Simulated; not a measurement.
# ZnS (NiAs type): testing the settings of Wannier runs, part 2 of 2

Which of these Wannier inputs for ZnS (NiAs type) end well? Each is run as it stands.

Plane waves, PAW; the settings change from run to run, as each input shows.

## (4) Try 3

input.yaml reads:

```yaml
crystal:
  lattice:
    - [3.5895904813, 0.0, 0.0]
    - [-1.7947952406, 3.108676546, 0.0]
    - [0.0, 0.0, 5.879997321]
  atoms:
    - { symbol: Zn, position: [0.0, 0.0, 0.0] }
    - { symbol: Zn, position: [0.0, 0.0, 0.5] }
    - { symbol: S, position: [0.3333333333, 0.6666666667, 0.25] }
    - { symbol: S, position: [0.6666666667, 0.3333333333, 0.75] }
kpoints:
  mp_grid: { grid: [6, 6, 4] }
  band_path:
    path:
      - [[0.0, 0.0, 0.0], [0.5, 4.701484580513e-17, 0.0], [0.3333333333333, 0.3333333333333, 0.0], [0.0, 0.0, 0.0], [0.0, 0.0, 0.5], [0.5, 4.701484580513e-17, 0.5], [0.3333333333333, 0.3333333333333, 0.5], [0.0, 0.0, 0.5]]
      - [[0.5, 4.701484580513e-17, 0.5], [0.5, 4.701484580513e-17, 0.0]]
      - [[0.3333333333333, 0.3333333333333, 0.5], [0.3333333333333, 0.3333333333333, 0.0]]
    npoints: 10
hamiltonian:
  xc: pbe
scf:
  occupations: { method: fixed }
  n_extra_bands: 16
output:
  forces: false
  stress: false
  eigenvalues: true
  wannier:
    kmesh: [6, 6, 4]
    projections: [{ species: Zn, l: d, shell: 3 }, { species: S, l: p, shell: 3 }]
    minimise: true
    write_hr: true
    conv_tol: 0.001
    max_iter: 1000
    disentanglement: { window: [-1.62, 17.75], frozen_window: [2.38, 9.75] }
  write_density: true
  write_potential: true
  elf: true
  volumetric_format: npy
```

On the command line:

```
$ dft run input.yaml --threads 4 --pin off --max-ram 3686MiB --backend cpu --events-out ev --progress --plain --runs-dir out
```

Standard output:

```text
Warning: RAYON_NUM_THREADS=4 ignored (pool sized by the plan → 4); use --threads N
scf.n_extra_bands = 16 over 18 filled bands (N_el = 36.0): the run solves 34 bands
Engine: dft, aarch64-unknown-linux-gnu
Pseudopotentials: kind: paw
Pseudopotential: Zn, paw, valence charge 12, recommended cutoff 420 eV (normal), Zn.paw
Pseudopotential: S, paw, valence charge 6, recommended cutoff 420 eV (normal), S.paw
Functional definition: PBE
  parameter kappa = 0.804
  parameter beta = 0.06672455060314922
  exchange = pbe_x(kappa = kappa, mu = beta*pi^2/3)
  correlation = pbe_c(beta = beta)
Crystal: 4 atoms, lattice volume = 65.614 Å³
Basis set: ecut = 420 eV, 1285 PW (Γ)
Bands: 34, of which v1, the nominal top of the filled ones, is band 18 counted from 1 (17 counted from 0)
Symmetry: 24 space group operations
Space group: P63/mmc (ITA 194), of the structure as read, at distance tolerance 4.0e-5 Å
k-points: 21 of 144
Non-local potential: Zn, projectors of the file, l = 0: 2, l = 1: 2, l = 2: 3, l = 3: 1
Non-local potential: S, projectors of the file, l = 0: 2, l = 1: 2, l = 2: 2
PAW form: soft (Blöchl's): semilocal exchange-correlation on the pseudo side does not see the compensation charge
PAW one-centre angular grid: Zn, 590 points (default); XC on 64 Gauss nodes
PAW one-centre angular grid: S, 110 points (default); XC on 64 Gauss nodes
Initial density: superposition of atomic densities (neutral atoms: chi_scale 0, normalization atom), corrected by the library's trained network
Initial wavefunctions: pseudopotential atomic-orbital guess
Functional: x = pbe(κ = 0.804, μ = 0.2195149727645171), c = pbe(β = 0.06672455060314922)
SCF iter   1: F=—  HF=-8444.087948 eV  |F-HF|=—  |Δ(HF+E_count)|=         —  Δρ=2.70e-3  dr2=7.13e-3  ethr=1.77e-3  ⟨swp⟩=5.0  Hψ=2702  notcnv=0  defer=290
preconditioner: auto → Resta (q_TF=auto, 2.469 Å⁻¹)  ε∞=3.9  [insulator: Δε(μ)=0.423 eV  Ē_g=16.146 eV  n_scr=22 (ndim 8)  ℏωp=27.5 eV  f_vac=0.000  ε∞_Penn≈3.9]
SCF iter   2: F=—  HF=-8444.086576 eV  |F-HF|=—  |Δ(HF+E_count)|=   1.37e-3  Δρ=1.13e-3  dr2=7.11e-4  ethr=1.98e-5  ⟨swp⟩=2.7  Hψ=1256  notcnv=0  defer=294
SCF iter   3: F=—  HF=-8444.086508 eV  |F-HF|=—  |Δ(HF+E_count)|=   6.84e-5  Δρ=5.39e-4  dr2=2.26e-4  ethr=1.97e-6  ⟨swp⟩=2.0  Hψ=882  notcnv=0  defer=294
SCF iter   4: F=—  HF=-8444.086466 eV  |F-HF|=—  |Δ(HF+E_count)|=   4.19e-5  Δρ=2.30e-4  dr2=2.82e-5  ethr=6.27e-7  ⟨swp⟩=2.0  Hψ=841  notcnv=0  defer=244
SCF iter   5: F=—  HF=-8444.086465 eV  |F-HF|=—  |Δ(HF+E_count)|=   7.80e-7  Δρ=5.99e-5  dr2=1.75e-6  ethr=7.84e-8  ⟨swp⟩=2.0  Hψ=870  notcnv=0  defer=198
SCF iter   6: F=-8444.086465 eV  HF=-8444.086465 eV  |F-HF|=1.10e-8  |Δ(HF+E_count)|=   4.39e-7  Δρ=8.83e-6  dr2=6.25e-8  ethr=2.78e-10  ⟨swp⟩=8.6  Hψ=4018  notcnv=0
SCF 1 converged in 6 iterations: F = -8444.086465 eV  dr2 = 6.25e-8
NSCF: frozen V_eff on 93 k-points
NSCF: frozen V_eff on 25 k-points
the Wannier pass solved 25 of the 144 points of its mesh, and has the states at the others by symmetry: states obtained by the crystal's operations at points that were solved too leave a residual of 2.64e-13 eV (read by the count's bands and the next), within 5.56e-6 eV
SCF converged after 6 iterations
Free energy (F): -8444.086465 eV
Harris-Foulkes:  -8444.086465 eV  (|F-HF|=1.10e-8)
Internal energy: -8444.086465 eV  (E = F + TS)
E sigma→0 (E₀):  -8444.086465 eV
Fermi energy:    8.380976 eV
--- Per-component energies (eV) ---
  E_band       = 91.984067
  E_kinetic    = 476.877846
  E_local      = -3665.536419  (includes V_loc(G=0)·N_el)
  E_nonlocal   = 1291.305121
  E_hartree    = 1540.893644
  E_xc         = -467.907243
  E_vxc        = -278.171658  (∫ρ·V_xc dr)
  E_paw        = -4862.571762  (= ΣΔE_a)
  E_vpaw       = -814.279321  (= ΣTr[D̂ρ^β])
  E_aug_tail   = -0.000750  (compensation charges beyond the density's cutoff)
  E_ewald      = -2757.146901
  E_smearing   = -0.000000  (= −TS)
  E_closure    = 0.000000  (closes the sum)
  Σ components = -8444.086465   (vs F -8444.086465, Δ=0.00e0)
--- Band table (eV; the first three rows and the last of 21) ---
  k-point 0: bands = ["-5.5232", "-3.8442", "1.1854", "1.6523", "1.6523", "1.7418", "2.0323", "2.0323", "2.0455", "2.0455", "2.2540", "2.2540", "3.1831", "7.6646", "7.6646", "7.7634", "8.2761", "8.2761", "9.9576", "12.0297", "14.9863", "14.9863", "16.7580", "16.9170", "17.2153", "17.2153", "18.0763", "18.0763", "18.9642", "18.9642", "19.9017", "20.4993", "21.5023", "26.3568"]
  k-point 1: bands = ["-5.3408", "-4.1887", "1.5470", "1.7111", "1.7111", "1.7892", "1.9949", "1.9949", "2.0565", "2.0565", "2.2063", "2.2063", "3.4231", "6.4260", "7.7778", "7.7778", "8.2099", "8.2099", "11.0509", "12.1467", "14.9472", "14.9472", "16.0277", "16.0277", "16.2156", "16.3462", "19.6589", "19.6589", "19.8028", "19.8028", "20.3290", "20.6885", "23.1251", "24.4003"]
  k-point 2: bands = ["-4.8367", "-4.8367", "1.8357", "1.8357", "1.8557", "1.8557", "1.8557", "1.8557", "2.1211", "2.1211", "2.1211", "2.1211", "4.5749", "4.5749", "8.0176", "8.0176", "8.0176", "8.0176", "12.0704", "12.0704", "15.1736", "15.1736", "15.1736", "15.1736", "15.7638", "15.7638", "21.0627", "21.0627", "21.1091", "21.1091", "21.1091", "21.1091", "23.2665", "23.2665"]
  k-point 20: bands = ["-3.5776", "-3.5776", "1.6798", "1.6798", "1.9064", "1.9064", "1.9338", "1.9338", "2.1425", "2.1425", "2.4593", "2.4593", "3.2600", "3.2600", "4.2422", "4.2422", "7.9842", "7.9842", "12.0879", "12.0879", "12.8619", "12.8619", "16.3308", "16.3308", "18.0673", "18.0673", "20.4575", "20.4575", "21.6595", "21.6595", "25.5692", "25.5692", "26.5454", "26.5454"]
Error: a combination of the trial orbitals is all but absent from the optimal subspace at ik = 56: its weight there is 3.6e-15 of the largest combination's or less, which the computation cannot tell from zero, so that the projections give no starting gauge (the trial orbitals are those of output.wannier.projections, and ik = 56 is k-point 57 of the .win and .amn files); move output.wannier.disentanglement.frozen_window, whose bands are always kept in the subspace
```

Wall time 6.8 s (4 threads of Arm Neoverse N1, shared host); peak memory 0.4 GiB.

**Diagnosis.** It ended in an error. Some combination of the trial orbitals has almost no weight, at one k point, in the states chosen from the window. Fix: choose trial orbitals that match the bands, or move the windows as the message advises.

## (5) Summary

This closing draws on all 2 parts.

```tsv
try	settings	ended	fault	time
1	PBE, 16 functions, 6×6×4, window -1.62 to 17.75 eV, frozen 2.38 to 9.75 eV	stopped by an error	some combination of the trial orbitals has almost no weight, at one k point, in the states chosen from the window	6.7 s
2	r2SCAN, 16 functions, 6×6×4, window -1.87 to 17.95 eV, frozen 2.13 to 9.95 eV	stopped by an error	some combination of the trial orbitals has almost no weight, at one k point, in the states chosen from the window	11 s
3	PBE, 16 functions, 6×6×4, window -1.62 to 17.75 eV, frozen 2.38 to 9.75 eV	stopped by an error	some combination of the trial orbitals has almost no weight, at one k point, in the states chosen from the window	6.8 s
```

3 stopped by an error. No run passed without a fault or warning, so no result is quoted.
